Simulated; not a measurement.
**GeH2 + H2: a complex and its separated parts**

Aim: how far the complex at one end of a reaction step lies below its separated, relaxed parts, level by level.

Computed with an electronic-structure code, Gaussian basis. Level: PBE0-D4/def2-TZVP structures, single points in def2-TZVPP, no counterpoise correction.

Levels: SPW92, PBE-D4, BLYP-D4, r2SCAN-D4, B97M-V, PBE0-D4, B3LYP-D4, r2SCAN0-D4, BHLYP-D4, CAM-B3LYP-D4, wB97X-V, wB97M-V, B2PLYP, PBE-QIDH, RPA on PBE, Hartree-Fock, MP2, CCSD, CCSD(T).

Cores are frozen in the correlated methods. Filled d shells of the heavier atoms are correlated. B3LYP uses VWN-RPA correlation. B2PLYP carries no dispersion term here.

20 further runs of the same task are left out: 20 set aside as unsound or not needed.

## (1) The system as given

The complex: 5 atoms, charge 0, spin multiplicity 1.

Atoms are counted from 1 here; the program's logs count them from 0.

Bond lengths: Ge1–H2 1.945 Å, Ge1–H4 1.588 Å, Ge1–H5 1.588 Å, H2–H3 0.790 Å. Angles: H2–Ge1–H4 89.0°, H2–Ge1–H5 89.1°, H4–Ge1–H5 92.3°, Ge1–H2–H3 83.5°.

Coordinates:

```xyz
5

Ge   -0.73604   -0.63841    0.02377
H     1.05313   -0.38016   -0.69420
H     1.00616    0.31391   -0.31994
H    -0.21369   -0.12776    1.43363
H    -1.10967    0.83231   -0.44316
```

Its parts: GeH2 holds atoms 1, 4, 5; H2 holds atoms 2, 3. Each part counts its atoms afresh in its own runs.

## (2) Relaxing GeH2 alone

relax-a/in.yaml

```yaml
crystal:
  periodic: [false, false, false]
  atoms:
    - {symbol: Ge, position_ang: [-0.736036, -0.638411, 0.023768]}
    - {symbol: H, position_ang: [-0.213685, -0.127755, 1.433629]}
    - {symbol: H, position_ang: [-1.109674, 0.832313, -0.443157]}
basis:
  gaussian: {orbitals: def2-TZVP}
hamiltonian: {xc: pbe0, dispersion: d4}
relax: {f_tol: 0.005, max_steps: 200}
```

No record of the launch command was kept for these runs.

The runs that follow: Relaxing H2 alone; wB97M-V/def2-TZVPP; CCSD(T)/def2-TZVPP; Vibrations of GeH2; Vibrations of H2.

**Question.** What will these runs give? Wanted: complex less parts, CCSD(T)/def2-TZVPP; with zero-point energy; largest T1 diagnostic.

**Answer**, as computed:

| quantity | value |
| --- | --- |
| complex less parts, CCSD(T)/def2-TZVPP | -0.216 eV |
| with zero-point energy | -0.047 eV |
| largest T1 diagnostic | 0.012 |

In words: At CCSD(T) the complex lies 0.216 eV below its parts. Among the functionals B2PLYP lands nearest to CCSD(T) (-0.005 eV) and SPW92 farthest (-0.524 eV). Mean unsigned error by rung: LDA 0.524, GGA 0.108, meta-GGA 0.109, hybrid 0.082, range-separated hybrid 0.042, double hybrid 0.052 eV. PBE-D4 gives a relative energy 0.189 eV too low, outside chemical accuracy (1 kcal/mol, 0.043 eV). No counterpoise was applied, and triple zeta lacks some correlation, so the CCSD(T) reference has a basis error of its own, and close matches with it are partly luck. The restricted Hartree–Fock reference is unstable towards an unrestricted one at one or more of these structures.

Cost: 136 of the runs behind this (inputs of 2 to 5 atoms) took 0.1 to 8.5 s of wall time each (median 0.45 s), on 2 threads (processor not recorded). For example: B3LYP-D4/def2-TZVPP (7 runs, 2 to 5 atoms), 0.1 to 0.5 s each; PBE0-D4/def2-TZVPP (7 runs, 2 to 5 atoms), 0.1 to 0.5 s each; r2SCAN0-D4/def2-TZVPP (7 runs, 2 to 5 atoms), 0.2 to 0.9 s each; CCSD(T)/def2-TZVPP (7 runs, 2 to 5 atoms), 0.1 to 2.3 s each; B97M-V/def2-TZVPP (7 runs, 2 to 5 atoms), 0.15 to 1.6 s each; PBE0-D4/def2-TZVP (2 runs, 5 atoms), 3.4 to 3.8 s each. Each time covers all that its run computed. The program was a development build.
